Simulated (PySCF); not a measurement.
# MnH6O3 (+3): ligand-field states, part 2 of 2

PySCF 2.14.0. Atoms count from 0. Earlier steps stand in the parts before.

## 5. Ligand-field states: state-averaged CASSCF (pyramidal angle at 105°)

The job: settings as JSON, then the geometry in Å.

```
{"job": {"kind": "lf", "basis": {"metal": "x2c-TZVPall", "ligand": "x2c-SVPall"}, "nevpt": true, "reuse": true}, "charge": 3, "metal": "Mn", "open_shell": "d4"}
Mn     0.000000     0.000000     0.000000
O      1.762815     0.000000    -0.472345
H      2.318222     0.775000    -0.621166
H      2.318222    -0.775000    -0.621166
O     -0.881407     1.526642    -0.472345
H     -1.830281     1.620139    -0.621166
H     -0.487941     2.395139    -0.621166
O     -0.881407    -1.526642    -0.472345
H     -0.487941    -2.395139    -0.621166
H     -1.830281    -1.620139    -0.621166
```

With the program's defaults for keys left out, this is: state-averaged CASSCF of the metal d shell, SC-NEVPT2 on the averaged canonical orbitals, state-interaction spin-orbit coupling.

Standard output:

```text
basis functions 120, electrons 52, active (4e, 5o)
start from the orbitals of the previous structure
stage 1: DIIS on the effective Fock matrix, level shift 0.30
cycle   1  E = -1383.1475342553  dE = -1.383e+03  max|g| = 1.355e+00
cycle   2  E = -1383.8563754605  dE = -7.088e-01  max|g| = 2.423e-01
cycle   3  E = -1383.9046586251  dE = -4.828e-02  max|g| = 8.825e-02
cycle   4  E = -1383.9138185081  dE = -9.160e-03  max|g| = 5.485e-02
cycle   5  E = -1383.8867443926  dE =  2.707e-02  max|g| = 1.933e-01
cycle   6  E = -1383.8447082027  dE =  4.204e-02  max|g| = 2.967e-01
cycle   7  E = -1383.7075555855  dE =  1.372e-01  max|g| = 5.327e-01
cycle   8  E = -1383.4789004365  dE =  2.287e-01  max|g| = 7.603e-01
cycle   9  E = -1382.9111812918  dE =  5.677e-01  max|g| = 1.083e+00
cycle  10  E = -1382.0460996803  dE =  8.651e-01  max|g| = 1.558e+00
cycle  11  E = -1381.2864811067  dE =  7.596e-01  max|g| = 1.630e+00
cycle  12  E = -1380.8156653685  dE =  4.708e-01  max|g| = 1.382e+00
cycle  13  E = -1380.5334737262  dE =  2.822e-01  max|g| = 1.691e+00
cycle  14  E = -1380.4593782256  dE =  7.410e-02  max|g| = 1.683e+00
cycle  15  E = -1380.5172438808  dE = -5.787e-02  max|g| = 1.726e+00
stage 2: quasi-Newton rotations from the point of smallest gradient
cycle  17  E = -1383.9221646142  dE = -8.346e-03  max|g| = 4.692e-02
cycle  18  E = -1383.9238258989  dE = -1.661e-03  max|g| = 1.827e-02
cycle  19  E = -1383.9239873825  dE = -1.615e-04  max|g| = 3.123e-03
cycle  20  E = -1383.9239954073  dE = -8.025e-06  max|g| = 4.341e-04
cycle  21  E = -1383.9239957370  dE = -3.297e-07  max|g| = 1.827e-04
cycle  22  E = -1383.9239957761  dE = -3.908e-08  max|g| = 5.693e-05
cycle  23  E = -1383.9239957793  dE = -3.244e-09  max|g| = 1.302e-05
cycle  24  E = -1383.9239957796  dE = -2.910e-10  max|g| = 1.466e-06
converged average energy = -1383.9239957796

 mult deg   label        CASSCF/cm-1   NEVPT2/cm-1
   5   2   5E                  0.0           0.0
   5   2   5E               8090.4        8883.3
   5   1   5A1              7874.0        9152.3
   3   2   3E              18320.1       16019.6
   3   1   3A2             19417.6       17169.1
   3   2   3E              21832.3       20883.4
   3   1   3A2             22897.0       21193.5
   3   2   3E              23991.5       22212.5
   3   1   3A1             23389.8       22537.8
   3   2   3E              24445.5       22852.2
   3   1   3A2             25044.9       23319.8
   1   1   1A1             26459.5       23549.2
   3   1   3A1             26342.4       24135.6
   1   2   1E              28362.8       25802.1
   3   2   3E              28517.8       26552.5
   3   2   3E              28230.2       26848.9
   3   1   3A1             29088.8       27253.6
   1   2   1E              31081.9       28820.6
   3   2   3E              29907.4       28902.9
   3   1   3A2             30013.6       28920.5
   1   1   1A2             32050.8       30247.7
   1   2   1E              33628.7       30336.6
   3   1   3A2             32002.6       30354.5
   1   1   1A1             33360.3       30661.7
   3   2   3E              31932.2       30671.7
   3   2   3E              32651.0       31744.1
   1   1   1A1             34637.9       32363.9
   3   1   3A1             34787.4       32922.1
   3   1   3A2             34496.8       33460.2
   1   1   1A2             36029.7       33819.3
   1   2   1E              36090.6       33954.4
   3   2   3E              35869.2       34496.7
   3   2   3E              38719.6       35022.4
   3   1   3A1             38774.8       35231.5
   1   2   1E              37625.2       35788.6
   1   1   1A1             38351.4       36999.7
   1   2   1E              39748.3       37262.7
   3   2   3E              41683.4       38023.6
   1   1   1A1             42546.3       39051.8
   1   2   1E              41991.2       40058.9
   1   2   1E              44365.9       41570.3
   1   1   1A1             44063.9       41743.7
   1   1   1A2             42587.2       41956.4
   1   2   1E              47108.1       43258.6
   1   1   1A2             49294.8       44234.1
   1   1   1A1             48305.0       45109.0
   1   2   1E              51353.2       46705.1
   3   1   3A2             54963.6       47775.2
   1   1   1A2             54792.7       49806.1
   1   1   1A1             55339.2       50001.0
   1   2   1E              54286.3       50213.0
   3   2   3E              57592.5       50825.9
   3   2   3E              61272.6       54467.8
   3   1   3A2             63310.0       56626.0
   1   1   1A1             65302.4       58497.0
   1   2   1E              66379.0       59461.7
   3   1   3A2             66224.7       59792.0
   3   2   3E              66570.8       59972.9
   3   1   3A1             66117.5       60084.7
   1   2   1E              69663.0       63040.9

spin-orbit levels / cm-1
      0.00  x1  5E 1.00
      0.11  x1  5E 1.00
    109.36  x2  5E 1.00
    215.85  x2  5E 1.00
    316.67  x1  5E 1.00
    322.43  x1  5E 1.00
    420.36  x2  5E 1.00
   8867.52  x1  5E 0.71 5A1 0.28
   8894.19  x2  5E 0.74 5A1 0.26
   9038.57  x2  5E 0.77 5A1 0.23
   9073.41  x2  5E 0.99
   9076.30  x1  5E 1.00
   9171.85  x1  5E 1.00
   9171.88  x1  5E 1.00
   9471.28  x2  5A1 0.77 5E 0.23
   9546.20  x2  5A1 0.72 5E 0.28
   9567.50  x1  5A1 0.71 5E 0.29
  16158.95  x1  3E 0.98
  16225.39  x1  3E 1.00
  16232.46  x2  3E 0.99
  16252.06  x2  3E 1.00
  17376.73  x2  3A2 0.99
  17386.25  x1  3A2 0.99
  21062.31  x2  3E 0.98
  21067.51  x1  3E 0.88 3A2 0.10
  21098.52  x2  3E 0.97
  21100.96  x1  3E 0.99
  21323.17  x1  3A2 0.79 3E 0.10 3E 0.08
  21389.14  x2  3A2 0.92 3E 0.04 3E 0.03
  22314.10  x1  3E 0.95 3E 0.04
```

It took 11 s on 1 thread of Arm Neoverse N1, shared host; peak memory 0.29 GiB.

Key values:

| quantity | value |
| --- | --- |
| spin-orbit constant ζ | 332 cm⁻¹ |

Powder susceptibility:

| T (K) | χT (cm³ K/mol) | μ(eff) |
| --- | --- | --- |
| 2 | 1.052 | 2.90 |
| 20 | 1.278 | 3.20 |
| 100 | 1.946 | 3.94 |
| 300 | 2.572 | 4.54 |

## 6. Ligand-field states: state-averaged CASSCF (pyramidal angle at 110°)

The job: settings as JSON, then the geometry in Å.

```
{"job": {"kind": "lf", "basis": {"metal": "x2c-TZVPall", "ligand": "x2c-SVPall"}, "nevpt": true, "reuse": true}, "charge": 3, "metal": "Mn", "open_shell": "d4"}
Mn     0.000000     0.000000     0.000000
O      1.714939     0.000000    -0.624187
H      2.255262     0.775000    -0.820848
H      2.255262    -0.775000    -0.820848
O     -0.857470     1.485181    -0.624187
H     -1.798801     1.565614    -0.820848
H     -0.456461     2.340614    -0.820848
O     -0.857470    -1.485181    -0.624187
H     -0.456461    -2.340614    -0.820848
H     -1.798801    -1.565614    -0.820848
```

With the program's defaults for keys left out, this is: state-averaged CASSCF of the metal d shell, SC-NEVPT2 on the averaged canonical orbitals, state-interaction spin-orbit coupling.

Standard output:

```text
basis functions 120, electrons 52, active (4e, 5o)
start from the orbitals of the previous structure
stage 1: DIIS on the effective Fock matrix, level shift 0.30
cycle   1  E = -1383.1074370777  dE = -1.383e+03  max|g| = 1.280e+00
cycle   2  E = -1383.8506920649  dE = -7.433e-01  max|g| = 2.539e-01
cycle   3  E = -1383.8993056241  dE = -4.861e-02  max|g| = 7.633e-02
cycle   4  E = -1383.9101698961  dE = -1.086e-02  max|g| = 5.952e-02
cycle   5  E = -1383.8784676474  dE =  3.170e-02  max|g| = 1.673e-01
cycle   6  E = -1383.8329174934  dE =  4.555e-02  max|g| = 2.772e-01
cycle   7  E = -1383.6971504581  dE =  1.358e-01  max|g| = 5.162e-01
cycle   8  E = -1383.5176017853  dE =  1.795e-01  max|g| = 7.190e-01
cycle   9  E = -1383.0365019484  dE =  4.811e-01  max|g| = 9.677e-01
cycle  10  E = -1382.1877651625  dE =  8.487e-01  max|g| = 1.484e+00
cycle  11  E = -1381.2861816656  dE =  9.016e-01  max|g| = 1.657e+00
cycle  12  E = -1380.6692697352  dE =  6.169e-01  max|g| = 1.685e+00
cycle  13  E = -1380.3008054888  dE =  3.685e-01  max|g| = 1.784e+00
cycle  14  E = -1380.3825597545  dE = -8.175e-02  max|g| = 1.699e+00
cycle  15  E = -1380.4383174824  dE = -5.576e-02  max|g| = 1.570e+00
stage 2: quasi-Newton rotations from the point of smallest gradient
cycle  17  E = -1383.9166792914  dE = -6.509e-03  max|g| = 6.582e-02
cycle  18  E = -1383.9193946822  dE = -2.715e-03  max|g| = 9.069e-03
cycle  19  E = -1383.9194778328  dE = -8.315e-05  max|g| = 1.566e-03
cycle  20  E = -1383.9194861336  dE = -8.301e-06  max|g| = 6.795e-04
cycle  21  E = -1383.9194864229  dE = -2.892e-07  max|g| = 1.891e-04
cycle  22  E = -1383.9194864696  dE = -4.669e-08  max|g| = 3.624e-05
cycle  23  E = -1383.9194864727  dE = -3.168e-09  max|g| = 8.160e-06
converged average energy = -1383.9194864727

 mult deg   label        CASSCF/cm-1   NEVPT2/cm-1
   5   2   5E                  0.0           0.0
   5   1   5A1              8123.9        9337.6
   5   2   5E               8703.6        9892.8
   3   2   3E              16926.7       14224.8
   3   1   3A2             18270.3       15845.9
   3   1   3A2             22467.7       20600.0
   3   2   3E              21618.6       20644.2
   1   1   1A1             25322.2       21754.8
   3   2   3E              23629.4       22069.2
   3   2   3E              24350.4       22613.4
   3   1   3A1             24016.9       23057.4
   3   1   3A2             25438.6       23565.3
   3   1   3A1             26217.5       23937.5
   1   2   1E              27386.5       24372.0
   3   2   3E              28681.0       26515.0
   1   2   1E              30294.2       27620.8
   3   1   3A1             29352.7       28019.9
   3   2   3E              29277.1       28211.6
   3   2   3E              30179.2       29633.4
   1   1   1A2             31798.3       29893.4
   1   1   1A1             33113.4       30093.3
   3   1   3A2             30476.8       30192.1
   1   2   1E              33007.1       30200.4
   3   1   3A2             32619.9       31086.9
   3   2   3E              32780.5       31748.3
   1   1   1A1             34465.1       32219.6
   3   2   3E              34035.2       33266.6
   1   1   1A2             35527.0       33455.4
   1   2   1E              35709.4       33647.0
   3   1   3A1             35742.3       34195.9
   3   2   3E              38526.0       35071.7
   3   1   3A1             39057.7       35349.6
   3   1   3A2             36080.8       35611.5
   1   2   1E              38229.3       35948.7
   3   2   3E              37543.2       36533.3
   1   1   1A1             38813.8       37840.9
   3   2   3E              41799.0       38266.4
   1   2   1E              40284.6       38539.5
   1   1   1A1             43064.9       39955.8
   1   2   1E              42751.2       40422.5
   1   1   1A1             45546.2       42730.1
   1   2   1E              45380.4       43736.5
   1   1   1A2             44414.1       43774.1
   1   2   1E              48363.5       44994.4
   1   1   1A2             50292.3       45446.4
   1   2   1E              52299.4       47629.9
   1   1   1A1             50397.4       47672.1
   3   1   3A2             56302.2       49416.7
   1   1   1A2             55004.9       50357.3
   1   1   1A1             55375.0       50360.6
   1   2   1E              54422.8       50607.7
   3   2   3E              59240.4       52873.9
   3   2   3E              60925.0       54277.0
   3   1   3A2             63627.7       57034.9
   1   1   1A1             65585.7       59280.1
   3   1   3A2             65812.7       59402.2
   1   2   1E              66428.5       59695.5
   3   2   3E              66353.9       59944.8
   3   1   3A1             65874.0       59980.2
   1   2   1E              69722.8       63344.1

spin-orbit levels / cm-1
      0.00  x1  5E 1.00
      0.15  x1  5E 1.00
     76.80  x2  5E 1.00
    150.81  x2  5E 1.00
    217.57  x1  5E 1.00
    226.93  x1  5E 1.00
    290.82  x2  5E 1.00
   9366.59  x1  5A1 0.84 5E 0.15
   9385.53  x2  5A1 0.86 5E 0.14
   9447.53  x2  5A1 0.93 5E 0.07
  10050.83  x1  5E 1.00
  10052.20  x2  5E 1.00
  10052.96  x1  5E 1.00
  10054.18  x1  5E 1.00
  10096.78  x2  5E 0.93 5A1 0.07
  10151.46  x2  5E 0.86 5A1 0.14
  10167.85  x1  5E 0.84 5A1 0.15
  14294.35  x1  3E 0.99
  14353.91  x1  3E 1.00
  14376.87  x2  3E 0.99
  14411.13  x2  3E 1.00
  15997.01  x2  3A2 0.99
  16002.81  x1  3A2 0.99
  20558.14  x1  3A2 0.61 3E 0.30 1A1 0.07
  20707.99  x2  3A2 0.71 3E 0.27
  20766.91  x1  3E 0.99
  20800.49  x2  3E 0.95 3A2 0.04
  20818.35  x1  3E 0.67 3A2 0.30
  20830.99  x2  3E 0.76 3A2 0.23
  21927.96  x1  1A1 0.77 3E 0.13 3E 0.04
```

It took 11 s on 1 thread of Arm Neoverse N1, shared host; peak memory 0.29 GiB.

In short:

| quantity | value |
| --- | --- |
| spin-orbit constant ζ | 333 cm⁻¹ |

Powder susceptibility:

| T (K) | χT (cm³ K/mol) | μ(eff) |
| --- | --- | --- |
| 2 | 1.294 | 3.22 |
| 20 | 1.611 | 3.59 |
| 100 | 2.308 | 4.30 |
| 300 | 2.752 | 4.69 |

## 7. Ligand field across the series

From the NEVPT2 states (cm⁻¹; the spread is that of the fitted one-electron ligand-field levels):

| step | setting | ground state | next state | orbital spread | Racah B | ζ | μ(eff), 300 K |
| --- | --- | --- | --- | --- | --- | --- | --- |
| 2 | as given | 5E' | 5E'' at 7436 | 7749 | 911 | 330 | 4.22 |
| 3 | pyramidal angle at 95 | 5E | 5E at 7605 | 7743 | 910 | 330 | 4.26 |
| 4 | pyramidal angle at 100 | 5E | 5E at 8100 | 7814 | 911 | 331 | 4.38 |
| 5 | pyramidal angle at 105 | 5E | 5E at 8883 | 7989 | 915 | 332 | 4.54 |
| 6 | pyramidal angle at 110 | 5E | 5A1 at 9338 | 8745 | 919 | 333 | 4.69 |

## 8. Summary of results

The summary covers parts 1 to 2.

```
                                                                 quantity       value
                    spin-orbit constant ζ (step 2, state-averaged CASSCF)    330 cm⁻¹
        ground multiplicity, μ(eff) at 300 K (step 2, 3 donors at 1.82 Å)  5, 4.22 μB
ground multiplicity, μ(eff) at 300 K (step 3, 3 donors at 1.82 to 1.83 Å)  5, 4.26 μB
        ground multiplicity, μ(eff) at 300 K (step 4, 3 donors at 1.82 Å)  5, 4.38 μB
ground multiplicity, μ(eff) at 300 K (step 5, 3 donors at 1.82 to 1.83 Å)  5, 4.54 μB
        ground multiplicity, μ(eff) at 300 K (step 6, 3 donors at 1.83 Å)  5, 4.69 μB
```

**Reading.** In step 2, χT goes from 0.72 at 2 K to 2.22 cm³ K/mol at 300 K, as higher levels fill or mix in. The spread of the ligand-field levels runs from 7743 cm⁻¹ (pyramidal angle at 95) to 8745 cm⁻¹ (pyramidal angle at 110); μ(eff) at 300 K: 4.22 to 4.69 μB.
